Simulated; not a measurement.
A first try at an atomisation energy of C2H7As, SMILES C[AsH]C, using the DFT code, driven from Python.

Contents of `c2h7as.xyz`:
```text
10

C    -0.95990    0.67070   -0.75080
As    0.49480   -0.53730   -0.99600
C     0.63130   -0.87550    0.92560
H    -1.83220    0.16620   -0.43360
H    -1.22200    1.20500   -1.74850
H    -0.75220    1.50330   -0.00900
H     1.58530    0.61720   -0.95700
H    -0.17770   -1.43700    1.28340
H     1.59000   -1.44710    1.17120
H     0.72580    0.08340    1.51760
```

`tae_c2h7as.py`:
```python
'''Atomisation energy of C2H7As at the given geometry.'''

from collections import Counter

import dft as az


def energy_of(molecule, charge=0, unpaired=0):
    calc = (
        molecule.calculation()
        .basis(gaussian='def2-TZVP')
        .functional('HF')
    )
    if charge:
        calc = calc.charge(charge)
    if unpaired:
        calc = calc.spin('collinear', total=unpaired)
    return calc.run(threads=1).report['etot']

c2h7as = az.Crystal.molecule_from_extxyz('c2h7as.xyz')

# Hund ground states
unpaired = {'C': 2, 'As': 3, 'H': 1}
counts = Counter(site.symbol for site in c2h7as.cartesian_sites)
atom_energy = {s: energy_of(az.Crystal.molecule().atom(s, (0, 0, 0)), 0, unpaired[s]) for s in counts}
whole = energy_of(c2h7as, 0, 0)
for s, e in atom_energy.items():
    print(f'{s:2s} x{counts[s]}  {e:14.5f} eV')
print(f'C2H7As: {whole:.5f} eV')
split = sum(counts[s] * e for s, e in atom_energy.items()) - whole
print(f'atomisation energy (no zero-point term): {split:.3f} eV, {split / sum(counts.values()):.3f} eV an atom')
```

`python tae_c2h7as.py` gives:
```text
Traceback (most recent call last):
  File "tae_c2h7as.py", line 25, in <module>
    atom_energy = {s: energy_of(az.Crystal.molecule().atom(s, (0, 0, 0)), 0, unpaired[s]) for s in counts}
                      ~~~~~~~~~^^^^^^^^^^^^^^^^^^^^^^^^^^^^^^^^^^^^^^^^^^^^^^^^^^^^^^^^^^
  File "tae_c2h7as.py", line 18, in energy_of
    return calc.run(threads=1).report['etot']
           ~~~~~~~~~~~~~~~~~~~~~~~~~~^^^^^^^^
KeyError: 'etot'
```

What is wrong, and how is it mended?

The fault: the report has no such key (the free energy stands under free_energy_ev). Mended:

```diff
--- before
+++ after
@@ -17,3 +17,3 @@
         calc = calc.spin('collinear', total=unpaired)
-    return calc.run(threads=1).report['etot']
+    return calc.run(threads=1).report['free_energy_ev']
```

The mended script runs so:

```console
$ python tae_c2h7as.py
C  x2     -1025.66459 eV
As x1    -60795.52044 eV
H  x7       -13.60052 eV
C2H7As: -62967.63935 eV
atomisation energy (no zero-point term): 25.586 eV, 2.559 eV an atom
```

Caveats:
- Total energies depend on the basis set; only differences at equal settings carry meaning.
- The geometry is a force-field or estimated start, not a minimum of this method, and the basis set is short of its limit. All parts are taken at fixed geometry, without zero-point energy.
- Hartree-Fock leaves correlation out, so bond, atomisation and ionisation energies come out well too low.
- It ran for 2 s on 1 thread of Arm Neoverse V2, on a shared host, peak memory 0.3 GiB.
